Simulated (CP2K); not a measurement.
# ZrNH2F3 (SMILES [NH2][Zr]([F])([F])[F]), step by step, part 2 of 2

CP2K 2026.2.

### Step 3. Molecular dynamics at PM6 (LANGEVIN dynamics) (run 2)

molecule.inp

```
&FORCE_EVAL
    METHOD QUICKSTEP
    &DFT
        CHARGE 0
        MULTIPLICITY 1
        &QS
            METHOD PM6
            EPS_DEFAULT 1.0E-10
            &SE
                &COULOMB
                    CUTOFF [angstrom] 50
                    RC_RANGE [angstrom] 0
                &END COULOMB
                &EXCHANGE
                    CUTOFF [angstrom] 50
                    RC_RANGE [angstrom] 0
                &END EXCHANGE
            &END SE
        &END QS
        &POISSON
            PERIODIC NONE
            POISSON_SOLVER ANALYTIC
        &END POISSON
        &SCF
            SCF_GUESS ATOMIC
            EPS_SCF 1.0E-06
            MAX_SCF 150
            ADDED_MOS 4
            &DIAGONALIZATION
                ALGORITHM STANDARD
            &END DIAGONALIZATION
            &MIXING
                METHOD DIRECT_P_MIXING
                ALPHA 0.4
            &END MIXING
            &SMEAR ON
                METHOD FERMI_DIRAC
                ELECTRONIC_TEMPERATURE [K] 300
            &END SMEAR
        &END SCF
        &PRINT
            &MOMENTS
                PERIODIC F
                REFERENCE COM
                MAX_MOMENT 1
            &END MOMENTS
            &MULLIKEN OFF
            &END MULLIKEN
            &HIRSHFELD OFF
            &END HIRSHFELD
        &END PRINT
    &END DFT
    &SUBSYS
        &CELL
            ABC [angstrom] 12.8 13.1 13.4
            PERIODIC NONE
        &END CELL
        &COORD
            Zr     5.930474     6.512176     5.581671
            N      5.929568     6.516496     7.699450
            H      6.668689     6.190627     8.301499
            H      5.180774     6.833874     8.294557
            F      7.774489     6.464935     4.941762
            F      4.947782     8.069815     4.927835
            F      5.005108     4.931616     4.883781
        &END COORD
        &TOPOLOGY
            &CENTER_COORDINATES
            &END CENTER_COORDINATES
        &END TOPOLOGY
    &END SUBSYS
&END FORCE_EVAL

&MOTION
    &MD
        ENSEMBLE LANGEVIN
        STEPS 50
        TIMESTEP 1
        TEMPERATURE 300
        &LANGEVIN
            GAMMA 0.01
        &END LANGEVIN
    &END MD
    &PRINT
        &TRAJECTORY
            &EACH
                MD 1
            &END EACH
        &END TRAJECTORY
        &FORCES ON
            &EACH
                MD 1
            &END EACH
        &END FORCES
        &RESTART OFF
        &END RESTART
        &RESTART_HISTORY OFF
        &END RESTART_HISTORY
    &END PRINT
&END MOTION

&GLOBAL
    PROJECT_NAME molecule
    RUN_TYPE MD
    PRINT_LEVEL LOW
    SEED 2049
&END GLOBAL
```

The run is started by

```
$ OMP_NUM_THREADS=1 cp2k.psmp molecule.inp > molecule.out
```

The program printed:

```text
CP2K| version string:                                       CP2K version 2026.2
 CP2K| Input file name                                              molecule.inp

 GLOBAL| Basis set file name                                           BASIS_SET
 GLOBAL| Potential file name                                           POTENTIAL
 GLOBAL| Coordinate file name                                      __STD_INPUT__
 GLOBAL| Method name                                                        CP2K
 GLOBAL| Project name                                                   molecule
 GLOBAL| Run type                                                             MD
 GLOBAL| FFT library                                                       FFTW3
 GLOBAL| Diagonalization library                                       ScaLAPACK
 GLOBAL| Global print level                                                  LOW
 GLOBAL| Total number of message passing processes                             1
 GLOBAL| Number of threads for this process                                    1
 GLOBAL| CPU model name                                                  UNKNOWN

 GENERATE|  Preliminary Number of Bonds generated:                             0
 GENERATE|  Achieved consistency in connectivity generation.

                                   2008 - 2015

 SEMIEMPIRICAL|                             Coulomb Integral cutoff/taper values
 SEMIEMPIRICAL| Cutoff [a.u.]                                             94.486
 SEMIEMPIRICAL| Taper  [a.u.]                                             94.486
 SEMIEMPIRICAL| Range  [a.u.]                                              0.000

 SEMIEMPIRICAL|                            Exchange Integral cutoff/taper values
 SEMIEMPIRICAL| Cutoff [a.u.]                                             94.486
 SEMIEMPIRICAL| Taper  [a.u.]                                             94.486
 SEMIEMPIRICAL| Range  [a.u.]                                              0.000

 TOTAL NUMBERS AND MAXIMUM NUMBERS

  Total number of            - Atomic kinds:                                   4
                             - Atoms:                                          7
                             - Shell sets:                                    13
                             - Shells:                                        13
                             - Primitive Cartesian functions:                 78
                             - Cartesian basis functions:                     28
                             - Spherical basis functions:                     27

  Maximum angular momentum of the orbital basis functions:                     2

 SCF PARAMETERS         Density guess:                                    ATOMIC
                        --------------------------------------------------------
                        max_scf:                                             150
                        max_scf_history:                                       0
                        max_diis:                                              4
                        --------------------------------------------------------
                        eps_scf:                                        1.00E-06
                        eps_scf_history:                                0.00E+00
                        eps_diis:                                       1.00E-01
                        eps_eigval:                                     1.00E-05
                        --------------------------------------------------------
                        level_shift [a.u.]:                             0.000000
                        added MOs                                         4    0
                        --------------------------------------------------------
                        Mixing method:                           DIRECT_P_MIXING
                        --------------------------------------------------------
                        Smear method:                                FERMI_DIRAC
                        Electronic temperature [K]:                        300.0
                        Electronic temperature [a.u.]:                  9.50E-04
                        Accuracy threshold:                             1.00E-10
                        --------------------------------------------------------
                        No outer SCF

 LD| Parameters for Langevin dynamics
 LD| Gamma [1/fs]                                                      1.000E-02
 LD| Noisy Gamma [1/fs]                                                0.000E+00
 LD| Shadow Gamma [1/fs]                                               0.000E+00
 LD| Variance [a.u.]                                                   1.900E-05

 MD_PAR| Molecular dynamics protocol (MD input parameters)
 MD_PAR| Ensemble type                                                  LANGEVIN
 MD_PAR| Number of time steps                                                 50
 MD_PAR| Time step [fs]                                                 1.000000
 MD_PAR| Temperature [K]                                              300.000000
 MD_PAR| Temperature tolerance [K]                                      0.000000
 MD_PAR| Print MD information every                                    1 step(s)
 MD_PAR| File type   Print frequency [steps]                          File names
[... 69 lines left out ...]
  Total energy [eV]:                                        -1685.93338039168930
[... 58 lines left out ...]
  Total energy [eV]:                                        -1685.93012074220474
[... 61 lines left out ...]
  Total energy [eV]:                                        -1685.92253916439972
[... 60 lines left out ...]
  Total energy [eV]:                                        -1685.91607112256338
[... 61 lines left out ...]
  Total energy [eV]:                                        -1685.91324763760326
[... 61 lines left out ...]
  Total energy [eV]:                                        -1685.91093659805983
[... 61 lines left out ...]
  Total energy [eV]:                                        -1685.90463121152720
[... 61 lines left out ...]
  Total energy [eV]:                                        -1685.89148438474967
[... 61 lines left out ...]
  Total energy [eV]:                                        -1685.87478895674781
[... 61 lines left out ...]
  Total energy [eV]:                                        -1685.85989469755123
[... 60 lines left out ...]
  Total energy [eV]:                                        -1685.84706741482864
[... 61 lines left out ...]
  Total energy [eV]:                                        -1685.83694253149952
[... 60 lines left out ...]
  Total energy [eV]:                                        -1685.82846906077020
[... 61 lines left out ...]
  Total energy [eV]:                                        -1685.81538086815931
[... 60 lines left out ...]
  Total energy [eV]:                                        -1685.80018941747858
[... 60 lines left out ...]
  Total energy [eV]:                                        -1685.79027436707588
[... 60 lines left out ...]
  Total energy [eV]:                                        -1685.78799057315837
[... 60 lines left out ...]
  Total energy [eV]:                                        -1685.79074712071906
[... 60 lines left out ...]
  Total energy [eV]:                                        -1685.79260883528559
[... 60 lines left out ...]
  Total energy [eV]:                                        -1685.78840336845997
[... 60 lines left out ...]
  Total energy [eV]:                                        -1685.78210512466603
[... 74 lines left out ...]
  Fermi energy:                                                -0.00999462471718
[... 61 lines left out ...]
  Fermi energy:                                                -0.01010370556259
[... 61 lines left out ...]
  Fermi energy:                                                -0.01021948222494
[... 61 lines left out ...]
  Fermi energy:                                                -0.01032300325381
[... 61 lines left out ...]
  Fermi energy:                                                -0.01041368286056
[... 60 lines left out ...]
  Fermi energy:                                                -0.01050599661687
[... 60 lines left out ...]
  Fermi energy:                                                -0.01064070152112
[... 60 lines left out ...]
  Fermi energy:                                                -0.01078376217586
[... 60 lines left out ...]
  Fermi energy:                                                -0.01094455433536
[... 60 lines left out ...]
  Fermi energy:                                                -0.01115125108839
[... 60 lines left out ...]
  Fermi energy:                                                -0.01134495693009
[... 60 lines left out ...]
  Fermi energy:                                                -0.01151695586808
[... 60 lines left out ...]
  Fermi energy:                                                -0.01162129877182
[... 60 lines left out ...]
  Fermi energy:                                                -0.01160294017294
[... 60 lines left out ...]
  Fermi energy:                                                -0.01150386153384
[... 60 lines left out ...]
  Fermi energy:                                                -0.01141207727015
[... 60 lines left out ...]
  Fermi energy:                                                -0.01139065414726
[... 60 lines left out ...]
  Fermi energy:                                                -0.01144358108831
[... 61 lines left out ...]
  Fermi energy:                                                -0.01157035909839
[... 61 lines left out ...]
  Fermi energy:                                                -0.01175941779984
[... 60 lines left out ...]
  Fermi energy:                                                -0.01199470569853
[... 59 lines left out ...]
  Fermi energy:                                                -0.01219344192969
[... 1 line left out ...]
  Total energy [eV]:                                        -1685.67734010085633

  Atomic reference energy [eV]:                              1672.66835691102892
  Heat of formation [kcal/mol]:                              -299.99430286187470

 SE_DIPOLE| Dipole type                                             non-periodic
 SE_DIPOLE| Moment [a.u.]           0.69804730      -0.21707561      -0.98053414
 SE_DIPOLE| Moment [Debye]          1.77425910      -0.55175111      -2.49226895
 SE_DIPOLE| Derivative [a.u.]       0.00007848       0.00052520       0.00042876

 ENERGY| Total FORCE_EVAL ( QS ) energy [hartree]            -61.947505095182969

 MD| ***************************************************************************
 MD| Step number                                                              49
 MD| Time [fs]                                                         49.000000
 MD| Conserved quantity [hartree]                            -0.619434902187E+02
 MD| ---------------------------------------------------------------------------
 MD|                                          Instantaneous             Averages
 MD| CPU time per MD step [s]                      0.023398             0.026412
 MD| Energy drift per atom [K]           0.284145304132E+03   0.279661565962E+03
 MD| Potential energy [hartree]         -0.619475050952E+02  -0.619523936816E+02
 MD| Kinetic energy [hartree]            0.401487652510E-02   0.880088005472E-02
 MD| Temperature [K]                             169.039496           370.545973
 MD| ***************************************************************************
 MD| Estimated peak process memory after this step [MiB]                     141

 --------------------------
 MD STEP:           50 / 50
 --------------------------

 Extrapolation method: ASPC

 Number of electrons:                                                         32
 Number of occupied orbitals:                                                 16
 Number of molecular orbitals:                                                20

 Number of orbital functions:                                                 27
 Number of independent orbital functions:                                     27

 SCF WAVEFUNCTION OPTIMIZATION

  Step     Update method      Time    Convergence         Total energy    Change
  ------------------------------------------------------------------------------
     1 P_Mix/Diag. 0.40E+00    0.0     0.00214126       -61.9470265899 -6.19E+01
     2 P_Mix/Diag. 0.40E+00    0.0     0.00147109       -61.9470355718 -8.98E-06
     3 DIIS/Diag.  0.17E-03    0.0     0.00138577       -61.9470420396 -6.47E-06
     4 DIIS/Diag.  0.57E-04    0.0     0.00013972       -61.9470549189 -1.29E-05
     5 DIIS/Diag.  0.93E-04    0.0     0.00009702       -61.9470548162  1.03E-07
     6 DIIS/Diag.  0.68E-04    0.0     0.00026409       -61.9470548911 -7.49E-08
     7 DIIS/Diag.  0.47E-06    0.0     0.00000114       -61.9470549750 -8.39E-08
     8 DIIS/Diag.  0.18E-06    0.0     0.00000040       -61.9470549750 -5.08E-12

  *** SCF run converged in     8 steps ***

  Core-core repulsion energy [eV]:                           1935.29393470276182
  Core Hamiltonian energy [eV]:                             -2887.71559291528820
  Two-electron integral energy [eV]:                        -1466.48686699234099
  Electronic energy [eV]:                                   -3620.95902641145904
  Electronic entropic energy:                                  -0.00000000000000
  Fermi energy:                                                -0.01218554148684

  Total energy [eV]:                                        -1685.66509170869699

  Atomic reference energy [eV]:                              1672.66835691102892
  Heat of formation [kcal/mol]:                              -299.71184820624427

 SE_DIPOLE| Dipole type                                             non-periodic
 SE_DIPOLE| Moment [a.u.]           0.69122623      -0.19017312      -0.97279222
 SE_DIPOLE| Moment [Debye]          1.75692166      -0.48337181      -2.47259096
 SE_DIPOLE| Derivative [a.u.]      -0.00002462       0.00046363       0.00032701

 ENERGY| Total FORCE_EVAL ( QS ) energy [hartree]            -61.947054975029189

 MD| ***************************************************************************
 MD| Step number                                                              50
 MD| Time [fs]                                                         50.000000
 MD| Conserved quantity [hartree]                            -0.619433309194E+02
 MD| ---------------------------------------------------------------------------
 MD|                                          Instantaneous             Averages
 MD| CPU time per MD step [s]                      0.025006             0.026383
 MD| Energy drift per atom [K]           0.291331397435E+03   0.279894962592E+03
 MD| Potential energy [hartree]         -0.619470549750E+02  -0.619522869075E+02
 MD| Kinetic energy [hartree]            0.372405558502E-02   0.869934356533E-02
 MD| Temperature [K]                             156.794979           366.270954
 MD| ***************************************************************************
 MD| Estimated peak process memory after this step [MiB]                     141

 MEMORY| Estimated peak process memory [MiB]                                 141

 -------------------------------------------------------------------------------
 -                                                                             -
 -                                T I M I N G                                  -
 -                                                                             -
 -------------------------------------------------------------------------------
 SUBROUTINE                       CALLS  ASD         SELF TIME        TOTAL TIME
                                MAXIMUM       AVERAGE  MAXIMUM  AVERAGE  MAXIMUM
 CP2K                                 1  1.0    0.003    0.003    1.335    1.335
 qs_mol_dyn_low                       1  2.0    0.006    0.006    1.326    1.326
 qs_forces                           51  4.0    0.004    0.004    1.149    1.149
 velocity_verlet                     50  3.0    0.008    0.008    1.125    1.125
 qs_energies                         51  5.0    0.002    0.002    1.014    1.014
 scf_env_do_scf                      51  6.0    0.002    0.002    0.865    0.865
 scf_env_do_scf_inner_loop          433  7.0    0.028    0.028    0.862    0.862
 qs_scf_new_mos                     433  8.0    0.005    0.005    0.571    0.571
 calculate_dm_sparse                483  9.0    0.003    0.003    0.377    0.377
 cp_dbcsr_plus_fm_fm_t              483 10.0    0.006    0.006    0.372    0.372
 dbcsr_multiply_generic             483 11.0    0.017    0.017    0.276    0.276
 rebuild_ks_matrix                  484  8.7    0.001    0.001    0.267    0.267
 build_se_fock_matrix               484  9.7    0.006    0.006    0.266    0.266
 qs_ks_update_qs_env                433  8.0    0.002    0.002    0.210    0.210
 build_fock_matrix_coulomb          484 10.7    0.067    0.067    0.169    0.169
 -------------------------------------------------------------------------------

 -------------------------------------------------------------------------------
```

It took 1.7 s on 1 thread of Arm Neoverse N1, shared host; peak memory 0.14 GiB.

The path in brief:

| step | potential energy change (eV) | largest force (eV/Å) | temperature (K) |
| --- | --- | --- | --- |
| 0 | 0.0000 | 0.0163 | 300 |
| 3 | 0.0173 | 0.8320 | 334 |
| 6 | 0.0287 | 0.6154 | 430 |
| 9 | 0.0735 | 1.0632 | 442 |
| 12 | 0.1049 | 0.8888 | 431 |
| 15 | 0.1431 | 1.0138 | 426 |
| 18 | 0.1408 | 1.0655 | 431 |
| 21 | 0.1519 | 1.5268 | 421 |
| 24 | 0.1216 | 1.2288 | 450 |
| 27 | 0.1084 | 1.0902 | 456 |
| 30 | 0.0670 | 0.5623 | 494 |
| 33 | 0.1036 | 1.3943 | 403 |
| 36 | 0.1207 | 0.9267 | 345 |
| 39 | 0.1533 | 1.3233 | 331 |
| 42 | 0.1905 | 1.4131 | 302 |
| 45 | 0.2476 | 1.9028 | 179 |
| 48 | 0.2290 | 1.5530 | 196 |
| 50 | 0.2683 | 2.4344 | 157 |

### Step 4. Summary of results

The summary covers parts 1 to 2.

| quantity | value |
| --- | --- |
| run 1, PM6: total energy at the end | -61.95691 Eh |
| run 1, PM6: dipole moment | 2.91 D |
| run 1, PM6: heat of formation | -305.9 kcal/mol |
| run 2, PM6: potential energy of the last frame | -61.94705 Eh |

What this shows: The optimisation (run 1, PM6) took 11 steps. The run spans only 50 fs, so it is not equilibrated: the temperature averages 325 K over its second half, against 300 K at the start.
